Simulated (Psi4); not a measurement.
# UM06-2X/6-31G(d) (spherical functions) run of SiNHF3 (SMILES [NH][Si](F)(F)F)

What is the vertical ionisation energy of SiNHF3 at UM06-2X/6-31G* (spherical functions)? 

Program for the calculation: Psi4 1.11.

4 further runs of the same task are left out: 3 that didn't finish, 1 set aside as unsound or not needed.

### Step 1. The system as given

SiNHF3: 6 atoms, total charge 0, spin state doublet. SMILES: `[NH][Si](F)(F)F`. Geometry: relaxed at PBE0-D4/def2-TZVP.

Bond lengths: N1–Si2 1.723 Å, Si2–F3 1.568 Å, Si2–F4 1.573 Å, Si2–F5 1.573 Å, N1–H6 1.021 Å. Angles: N1–Si2–F3 109.4°, N1–Si2–F4 111.5°, N1–Si2–F5 111.4°, F3–Si2–F4 107.8°, F3–Si2–F5 107.8°, F4–Si2–F5 108.9°, Si2–N1–H6 114.3°.

### Step 2. A single-point energy at UM06-2X/6-31G(d) (spherical functions)

File f3hnsi.xyz:

```xyz
6
F3HNSi
N     -0.974500     0.604600     0.713900
Si     0.193600    -0.089600    -0.346100
F     -0.087100     0.387600    -1.812600
F      0.123100    -1.661400    -0.330200
F      1.652300     0.359600     0.035600
H     -0.865300     0.335400     1.693200
```

File job.py:

```python
import psi4

psi4.set_memory(2200000000)
psi4.set_num_threads(1)
psi4.set_output_file('output.dat', False)

with open('f3hnsi.xyz') as f:
    atoms = ''.join(f.readlines()[2:])
molecule = psi4.geometry('0 2\n' + atoms + 'symmetry c1\nno_reorient\nno_com')

options = {'basis': '6-31G*', 'reference': 'uks', 'puream': True, 'e_convergence': 1e-09, 'd_convergence': 1e-08, 'scf_type': 'pk', 'dft_radial_points': 99, 'dft_spherical_points': 590, 'maxiter': 100}
psi4.set_options(options)

e_tot = psi4.energy("m06-2x")
print(f'total energy {e_tot:.8f} hartree = {e_tot * 27.211386:.5f} eV')
```

Launch:

```console
python job.py
```

output.dat, cut to the lines that bear on the results:

```text
[...]
  Running in c1 symmetry.
[...]
  Nuclear repulsion =  256.064953319374581
[...]
  Multiplicity = 2
[...]
  Nalpha       = 25
  Nbeta        = 24
[...]
    Number of basis functions: 76
[...]
   @UKS iter   1:  -644.23659982382526   -7.64422e-01   7.06028e-03 ADIIS/DIIS
[...]
   @UKS iter  12:  -644.34406499996874   -3.41061e-12   4.34304e-09 DIIS
[...]
   @S^2 Observed:                7.524442947E-01
[...]
    Orbital Energies [Eh]
    ---------------------
    Alpha Occupied:
       1A    -67.139078     2A    -25.273944     3A    -25.273892
       4A    -25.267746     5A    -14.811300     6A     -5.669653
       7A     -3.980313     8A     -3.980092     9A     -3.977990
      10A     -1.377586    11A     -1.350467    12A     -1.346251
      13A     -0.984477    14A     -0.688078    15A     -0.618177
      16A     -0.617185    17A     -0.601792    18A     -0.563016
      19A     -0.562422    20A     -0.545510    21A     -0.541637
      22A     -0.525136    23A     -0.519766    24A     -0.423575
      25A     -0.411612
    Alpha Virtual:
[...]
  @UKS Final Energy:  -644.34406499996874
   => Energetics <=
    Nuclear Repulsion Energy =            256.0649533193745810
    One-Electron Energy =               -1403.7982346456644791
    Two-Electron Energy =                 531.8761314304379084
    DFT Exchange-Correlation Energy =     -28.4869151041167363
    Empirical Dispersion Energy =           0.0000000000000000
    VV10 Nonlocal Energy =                  0.0000000000000000
    Total Energy =                       -644.3440649999687366
[...]
 Multipole Moments:
 ------------------------------------------------------------------------------------
     Multipole            Electronic (a.u.)      Nuclear  (a.u.)        Total (a.u.)
 ------------------------------------------------------------------------------------
 L = 1.  Multiply by 2.5417464519 to convert [e a0] to [Debye]
 Dipole X            :        -19.3181201           19.3097885           -0.0083316
 Dipole Y            :          9.1509595           -9.2872480           -0.1362885
 Dipole Z            :         33.1031187          -32.3515444            0.7515744
 Magnitude           :                                                    0.7638770
[...]
```

The script printed:

```text
total energy -644.34406500 hartree = -17533.49507 eV
```

Wall time 44 s (1 thread of Intel Xeon Platinum 8259CL at 2.50GHz (Skylake/Cascade Lake), shared host); peak memory 1 GiB.

### Step 3. The singlet cation: energy and forces at M06-2X/6-31G(d) (spherical functions)

File f3hnsi.json:

```json
{
 "schema_name": "qcschema_input",
 "schema_version": 1,
 "molecule": {
  "schema_name": "qcschema_molecule",
  "schema_version": 2,
  "symbols": ["N", "Si", "F", "F", "F", "H"],
  "geometry": [-1.84153811, 1.14252841, 1.34907548, 0.36585098, -0.16931946, -0.65403421, -0.16459515, 0.73245785, -3.42531757, 0.23262529, -3.13959098, -0.62398757, 3.12239448, 0.67954551, 0.06727425, -1.63518002, 0.63381414, 3.19968427],
  "molecular_charge": 1,
  "molecular_multiplicity": 1,
  "fix_symmetry": "c1",
  "fix_com": true,
  "fix_orientation": true
 },
 "driver": "gradient",
 "model": {
  "method": "m06-2x",
  "basis": "6-31G*"
 },
 "keywords": {
  "puream": true,
  "e_convergence": 1e-09,
  "d_convergence": 1e-08,
  "scf_type": "pk",
  "dft_radial_points": 99,
  "dft_spherical_points": 590,
  "scf_properties": ["LOWDIN_CHARGES", "DIPOLE", "MAYER_INDICES"]
 }
}
```

Launch:

```console
psi4 --qcschema f3hnsi.json -n 1 --memory 2200MB
```

stdout, cut to the lines that bear on the results:

```text
[...]
  Running in c1 symmetry.
[...]
  Nuclear repulsion =  256.064953510434862
[...]
  Multiplicity = 1
[...]
  Nalpha       = 24
  Nbeta        = 24
[...]
    Number of basis functions: 76
[...]
   @RKS iter   1:  -643.75968605526782   -2.87508e-01   6.50783e-03 ADIIS/DIIS
[...]
   @RKS iter  15:  -643.85771434289120   -6.70752e-12   8.70096e-09 DIIS
[...]
  @RKS Final Energy:  -643.85771434289120
   => Energetics <=
    Nuclear Repulsion Energy =            256.0649535104348615
    One-Electron Energy =               -1390.6756748057050572
    Two-Electron Energy =                 519.0369815209577382
    DFT Exchange-Correlation Energy =     -28.2839745685787420
    Empirical Dispersion Energy =           0.0000000000000000
    VV10 Nonlocal Energy =                  0.0000000000000000
    Total Energy =                       -643.8577143428911995
[...]
 Multipole Moments:
 ------------------------------------------------------------------------------------
     Multipole            Electronic (a.u.)      Nuclear  (a.u.)        Total (a.u.)
 ------------------------------------------------------------------------------------
 L = 1.  Multiply by 2.5417464519 to convert [e a0] to [Debye]
 Dipole X            :        -20.2931553           19.3097885           -0.9833668
 Dipole Y            :          9.7265629           -9.2872480            0.4393149
 Dipole Z            :         33.9548526          -32.3515443            1.6033083
 Magnitude           :                                                    1.9314775
[...]
  -Total Gradient:
     Atom            X                  Y                   Z
    ------   -----------------  -----------------  -----------------
       1        0.036124826917    -0.022927102337    -0.026393282403
       2       -0.084408441797     0.046427293401     0.098400003393
       3        0.009397892965    -0.004226215006    -0.016169230053
       4        0.015514586441    -0.013145264921    -0.016154480180
       5        0.019486475821    -0.007843178476    -0.015289317538
       6        0.003601617366     0.001844010353    -0.024060754859
[...]
```

The result, in JSON:

```text
{
 "driver": "gradient",
 "model": {
  "method": "m06-2x",
  "basis": "6-31G*"
 },
 "success": true,
 "return_result": [0.036124826917407496, -0.022927102337477356, -0.026393282403336625, -0.08440844179652328, 0.04642729340098602, 0.09840000339267974, 0.009397892964719042, -0.004226215006131899, -0.016169230053405176, 0.015514586440934813, -0.013145264921153255, -0.016154480180341997, 0.01948647582091434, -0.007843178476308534, -0.015289317538441878, 0.0036016173664490184, 0.0018440103532367177, -0.02406075485909774],
 "properties": {
  "calcinfo_nbasis": 76,
  "calcinfo_nmo": 76,
  "calcinfo_nalpha": 24,
  "calcinfo_nbeta": 24,
  "calcinfo_natom": 6,
  "nuclear_repulsion_energy": 256.06495351043486,
  "return_energy": -643.8577143428912,
  "return_gradient": [0.036124826917407496, -0.022927102337477356, -0.026393282403336625, -0.08440844179652328, 0.04642729340098602, 0.09840000339267974, 0.009397892964719042, -0.004226215006131899, -0.016169230053405176, 0.015514586440934813, -0.013145264921153255, -0.016154480180341997, 0.01948647582091434, -0.007843178476308534, -0.015289317538441878, 0.0036016173664490184, 0.0018440103532367177, -0.02406075485909774],
  "scf_one_electron_energy": -1390.675674805705,
  "scf_two_electron_energy": 519.0369815209577,
  "scf_xc_energy": -28.283974568578742,
  "scf_dipole_moment": [-0.983366777583349, 0.43931488773116456, 1.6033082957885583],
  "scf_total_energy": -643.8577143428912,
  "scf_total_gradient": [0.036124826917407496, -0.022927102337477356, -0.026393282403336625, -0.08440844179652328, 0.04642729340098602, 0.09840000339267974, 0.009397892964719042, -0.004226215006131899, -0.016169230053405176, 0.015514586440934813, -0.013145264921153255, -0.016154480180341997, 0.01948647582091434, -0.007843178476308534, -0.015289317538441878, 0.0036016173664490184, 0.0018440103532367177, -0.02406075485909774],
  "scf_iterations": 15
 }
}
```

Run time: 43 s. Hardware: 1 thread of Intel Xeon Platinum 8259CL at 2.50GHz (Skylake/Cascade Lake), shared host; peak memory 1 GiB.

### Step 4. Outcome

At UM06-2X/6-31G* (spherical functions):

| quantity | value |
| --- | --- |
| doublet SiNHF3: total energy | -644.34406 Eh |
| doublet SiNHF3: dipole moment | 1.94 D |
| doublet SiNHF3: HOMO energy (highest over α and β) | -10.40 eV |
| doublet SiNHF3: LUMO energy (lowest over α and β) | -3.01 eV |
| doublet SiNHF3: ⟨S²⟩ | 0.752 |
| singlet cation: total energy | -643.85771 Eh |
| singlet cation: HOMO energy | -20.09 eV |
| singlet cation: LUMO energy | -14.70 eV |
| singlet cation: HOMO–LUMO gap | 5.39 eV |
| singlet cation: largest force on an atom | 7.081 eV/Å |
| vertical ionisation energy (to the singlet cation) | 13.234 eV |

Removing an electron at fixed nuclei costs 13.23 eV (305 kcal/mol). Only the singlet of the ionised species was computed; a triplet could lie lower.
